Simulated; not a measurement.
# BGeH5Se: harmonic frequencies at the relaxed geometry from a Python script

The task is harmonic frequencies at the relaxed geometry, for BGeH5Se.

Computed with the Python package of the program. Level of theory: PBE0/def2-SVP.

### 1 The system

Bond lengths: B1–Se2 1.951 Å, Se2–Ge3 2.343 Å, B1–H4 1.136 Å, B1–H5 1.208 Å, Ge3–H6 1.565 Å, Ge3–H7 1.604 Å, Ge3–H8 1.487 Å. Angles: B1–Se2–Ge3 88.9°, Se2–B1–H4 121.1°, Se2–B1–H5 121.8°, H4–B1–H5 117.0°, Se2–Ge3–H6 109.4°, Se2–Ge3–H7 108.7°, Se2–Ge3–H8 110.8°, H6–Ge3–H7 107.5°, H6–Ge3–H8 111.2°, H7–Ge3–H8 109.2°.

The script holds or builds the structure itself.

### 2 Script

bgeh5se_freq.py reads:

```python
"""Vibrations of BGeH5Se."""

import dft as az
from ase import Atoms
import numpy as np

BASIS = "def2-SVP"
FUNCTIONAL = "pbe0"


def main() -> None:
    atoms = Atoms(["B", "Se", "Ge", "H", "H", "H", "H", "H"], positions=[
        [-0.9506, 0.9819, -1.0381],
        [0.8578, 0.3224, -1.3534],
        [0.7692, -0.7799, 0.712],
        [-1.8584, 0.4051, -1.4048],
        [-1.1561, 2.0494, -0.5116],
        [0.5908, 0.2728, 1.856],
        [2.1678, -1.5264, 0.9558],
        [-0.3284, -1.7824, 0.7282],
    ])
    molecule = az.Crystal.molecule_from_ase(atoms)

    calc = (
        molecule.calculation()
        .basis(gaussian=BASIS)
        .functional(FUNCTIONAL)
    )
    symbols = [site.symbol for site in molecule.cartesian_sites]
    start = np.array([site.position_ang for site in molecule.cartesian_sites], dtype=float)
    summary = calc.relax(force_tolerance=0.003).run(threads=1, backend="cpu").report
    end = np.array(summary["positions_ang"])

    print("bond        before    after (A)")
    for i, j in [(0, 1), (0, 3), (0, 4), (1, 2), (2, 5), (2, 6), (2, 7)]:
        d0, d1 = (np.linalg.norm(xyz[i] - xyz[j]) for xyz in (start, end))
        print(f"{symbols[i]}{i}-{symbols[j]}{j}".ljust(10), f"{d0:8.4f} {d1:8.4f}")

    # same settings at the minimum
    minimum = az.Crystal.molecule()
    for symbol, xyz in zip(symbols, end):
        minimum = minimum.atom(symbol, xyz.tolist())
    vibrating = minimum.calculation()
    vibrating = vibrating.basis(gaussian=BASIS).functional(FUNCTIONAL)
    vibrating = vibrating.phonons(temperatures=(200, 600, 100))
    vib = vibrating.run(threads=1, backend="cpu").report["vibrations"]
    sums = vib["harmonic_sums"]
    modes = [m["omega_inv_cm"] for m in sums["modes_at_gamma"] if m["rigid_motion"] == "no"]
    for number, w in enumerate(modes, start=1):
        print(f"mode {number:2d} {w:9.1f} 1/cm {w / 8065.544 * 1000:8.2f} meV")
    print("imaginary modes:", sum(w < 0 for w in modes), " zero-point energy:", round(sums["zero_point_energy_ev"], 4), "eV")
    print("T (K)   F_vib (eV)   S_vib (meV/K)   C_vib (meV/K)")
    for row in zip(sums["temperatures_k"], sums["vibrational_free_energy_ev"], vib["entropy_ev_per_k"], vib["heat_capacity_ev_per_k"]):
        print(f"{row[0]:6.1f} {row[1]:11.4f} {1000 * row[2]:13.4f} {1000 * row[3]:15.4f}")


if __name__ == "__main__":
    main()
```

### 3 The input behind the calls

The package turns the script's settings into the engine's input (first run):

```yaml
crystal:
  periodic: [false, false, false]
  atoms:
    - { symbol: B, position_ang: [-0.9506, 0.9819, -1.0381] }
    - { symbol: Se, position_ang: [0.8578, 0.3224, -1.3534] }
    - { symbol: Ge, position_ang: [0.7692, -0.7799, 0.712] }
    - { symbol: H, position_ang: [-1.8584, 0.4051, -1.4048] }
    - { symbol: H, position_ang: [-1.1561, 2.0494, -0.5116] }
    - { symbol: H, position_ang: [0.5908, 0.2728, 1.856] }
    - { symbol: H, position_ang: [2.1678, -1.5264, 0.9558] }
    - { symbol: H, position_ang: [-0.3284, -1.7824, 0.7282] }
basis:
  gaussian:
    orbitals: def2-SVP
hamiltonian:
  xc: pbe0
relax:
  f_tol: 0.003
```

### 4 Running it

Command:

```sh
$ python bgeh5se_freq.py
```

What it wrote:

```text
bond        before    after (A)
B0-Se1       1.9506   1.9053
B0-H3        1.1363   1.2058
B0-H4        1.2079   1.2052
Se1-Ge2      2.3428   2.3760
Ge2-H5       1.5648   1.5361
Ge2-H6       1.6040   1.5368
Ge2-H7       1.4866   1.5362
mode  1      29.7 1/cm     3.69 meV
mode  2     145.3 1/cm    18.02 meV
mode  3     284.4 1/cm    35.26 meV
mode  4     365.8 1/cm    45.35 meV
mode  5     543.7 1/cm    67.41 meV
mode  6     546.0 1/cm    67.69 meV
mode  7     696.1 1/cm    86.30 meV
mode  8     762.3 1/cm    94.51 meV
mode  9     819.6 1/cm   101.62 meV
mode 10     874.9 1/cm   108.47 meV
mode 11     878.3 1/cm   108.90 meV
mode 12     906.7 1/cm   112.42 meV
mode 13    1168.1 1/cm   144.82 meV
mode 14    2166.3 1/cm   268.59 meV
mode 15    2178.0 1/cm   270.03 meV
mode 16    2180.3 1/cm   270.33 meV
mode 17    2590.8 1/cm   321.22 meV
mode 18    2709.7 1/cm   335.96 meV
imaginary modes: 0  zero-point energy: 1.2303 eV
T (K)   F_vib (eV)   S_vib (meV/K)   C_vib (meV/K)
 200.0      1.1898        0.3955          0.3838
 300.0      1.1405        0.5902          0.5850
 400.0      1.0718        0.7813          0.7432
 500.0      0.9846        0.9606          0.8634
 600.0      0.8802        1.1268          0.9596
```

Run time: 7.3 min. Hardware: 1 thread of Arm Neoverse V1, shared host; peak memory 0.33 GiB.

### 5 What changed from run to run

The engine's inputs for the other runs:

Run 2, against run 1:

```diff
@@ -4,8 +4,8 @@
-    - { symbol: B, position_ang: [-0.9506, 0.9819, -1.0381] }
-    - { symbol: Se, position_ang: [0.8578, 0.3224, -1.3534] }
-    - { symbol: Ge, position_ang: [0.7692, -0.7799, 0.712] }
-    - { symbol: H, position_ang: [-1.8584, 0.4051, -1.4048] }
-    - { symbol: H, position_ang: [-1.1561, 2.0494, -0.5116] }
-    - { symbol: H, position_ang: [0.5908, 0.2728, 1.856] }
-    - { symbol: H, position_ang: [2.1678, -1.5264, 0.9558] }
-    - { symbol: H, position_ang: [-0.3284, -1.7824, 0.7282] }
+    - { symbol: B, position_ang: [-0.962416639261492, 1.1965622839944507, -1.0089564366121504] }
+    - { symbol: Se, position_ang: [0.8607469537270593, 0.6443846742417209, -1.0433912090005064] }
+    - { symbol: Ge, position_ang: [0.8045711774578647, -0.9253552748161664, 0.7393276097500179] }
+    - { symbol: H, position_ang: [-1.7480313229181272, 0.741345455088153, -0.2154506929544935] }
+    - { symbol: H, position_ang: [-1.2815596382467522, 2.0246002225884667, -1.8244387957080521] }
+    - { symbol: H, position_ang: [0.38451096839514876, -0.20452022893482383, 2.0291705682545937] }
+    - { symbol: H, position_ang: [2.2265449191341204, -1.4922823718446538, 0.8744131633596953] }
+    - { symbol: H, position_ang: [-0.19226641828782065, -2.041834760317147, 0.3934257929108948] }
@@ -17,2 +17,5 @@
-relax:
-  f_tol: 0.003
+phonons:
+  temperatures:
+    t_min: 200.0
+    t_max: 600.0
+    t_step: 100.0
```

Lines on the test bed's own set-up are left out of the output.

A comment line of the script is reworded here; the code is as run.

### 6 The engine's runs

The 2 runs, in the order started:

| run | kind of run | energy from run 1 (eV) | SCF cycles in all | CPU time (s) |
| --- | --- | --- | --- | --- |
| 1 | relaxation | 0.0000 | 255 | 240 |
| 2 | phonons | 0.0000 | 286 | 200 |

### 7 Path of the relaxation of run 1

The steps of the relaxation:

| step | E - E(step 1) (eV) | largest force component (eV/Å) |
| --- | --- | --- |
| 1 | 0.0000 | 1.5263 |
| 2 | -0.1250 | 0.8593 |
| 3 | -0.1644 | 0.2318 |
| 4 | -0.2205 | 0.6312 |
| 5 | -0.3030 | 0.6035 |
| 6 | -0.4031 | 0.8327 |
| 7 | -0.5420 | 0.7676 |
| 8 | -0.6722 | 0.5820 |
| 9 | -0.7779 | 0.3025 |
| 10 | -0.8278 | 0.1335 |
| 11 | -0.8335 | 0.0574 |
| 12 | -0.8338 | 0.0471 |
| 13 | -0.8342 | 0.0067 |
| 14 | -0.8342 | 0.0036 |
| 15 | -0.8344 | 0.0179 |
| 16 | -0.8344 | 0.0238 |
| 17 | -0.8345 | 0.0291 |
| 18 | -0.8345 | 0.0256 |
| 19 | -0.8346 | 0.0309 |
| 20 | -0.8347 | 0.0275 |
| 21 | -0.8347 | 0.0323 |
| 22 | -0.8347 | 0.0312 |
| 23 | -0.8348 | 0.0330 |
| 24 | -0.8348 | 0.0250 |
| 25 | -0.8348 | 0.0205 |
| 26 | -0.8348 | 0.0341 |
| 27 | -0.8349 | 0.0040 |
| 28 | -0.8349 | 0.0092 |
| 29 | -0.8349 | 0.0111 |
| 30 | -0.8349 | 0.0067 |
| 31 | -0.8349 | 0.0041 |
| 32 | -0.8349 | 0.0050 |
| 33 | -0.8349 | 0.0038 |
| 34 | -0.8349 | 0.0031 |
| 35 | -0.8349 | 0.0001 |
| 36 | -0.8349 | 0.0005 |

Step 1 is the start.

Before: Bond lengths: B1–Se2 1.951 Å, Se2–Ge3 2.343 Å, B1–H4 1.136 Å, B1–H5 1.208 Å, Ge3–H6 1.565 Å, Ge3–H7 1.604 Å, Ge3–H8 1.487 Å. Angles: B1–Se2–Ge3 88.9°, Se2–B1–H4 121.1°, Se2–B1–H5 121.8°, H4–B1–H5 117.0°, Se2–Ge3–H6 109.4°, Se2–Ge3–H7 108.7°, Se2–Ge3–H8 110.8°, H6–Ge3–H7 107.5°, H6–Ge3–H8 111.2°, H7–Ge3–H8 109.2°.

After: Bond lengths: B1–Se2 1.905 Å, Se2–Ge3 2.376 Å, B1–H4 1.206 Å, B1–H5 1.205 Å, Ge3–H6 1.536 Å, Ge3–H7 1.537 Å, Ge3–H8 1.536 Å. Angles: B1–Se2–Ge3 98.9°, Se2–B1–H4 121.7°, Se2–B1–H5 116.1°, H4–B1–H5 122.1°, Se2–Ge3–H6 109.1°, Se2–Ge3–H7 106.7°, Se2–Ge3–H8 109.1°, H6–Ge3–H7 110.6°, H6–Ge3–H8 110.7°, H7–Ge3–H8 110.6°.

### 8 Vibrations

Frequencies (cm⁻¹; negative: imaginary): 30, 145, 284, 366, 544, 546, 696, 762, 820, 875, 878, 907, 1168, 2166, 2178, 2180, 2591, 2710.

### 9 What came out

| quantity | value |
| --- | --- |
| runs compared | 2 |
| moves of the relaxation of run 1 | 35 |
| energy gained in run 1 | 0.835 eV |
| last largest force component of run 1 | 0.0005 eV/Å |
| highest frequency | 2710 cm⁻¹ |
| imaginary modes | 0 |
| zero-point energy | 1.230 eV |

Run 1: The relaxation took 35 moves; the largest shift is 1.319 Å, of atom 5 (H). So large a move can change the bonding: the results belong to the relaxed structure. All frequencies are real, so the geometry is a minimum. The values are harmonic; measured fundamentals also hold anharmonic shifts, mostly downward for stretches. The frequencies are harmonic and unscaled, in a modest basis. The result belongs to the one conformer reached from this start, and soft torsions count as harmonic oscillators.
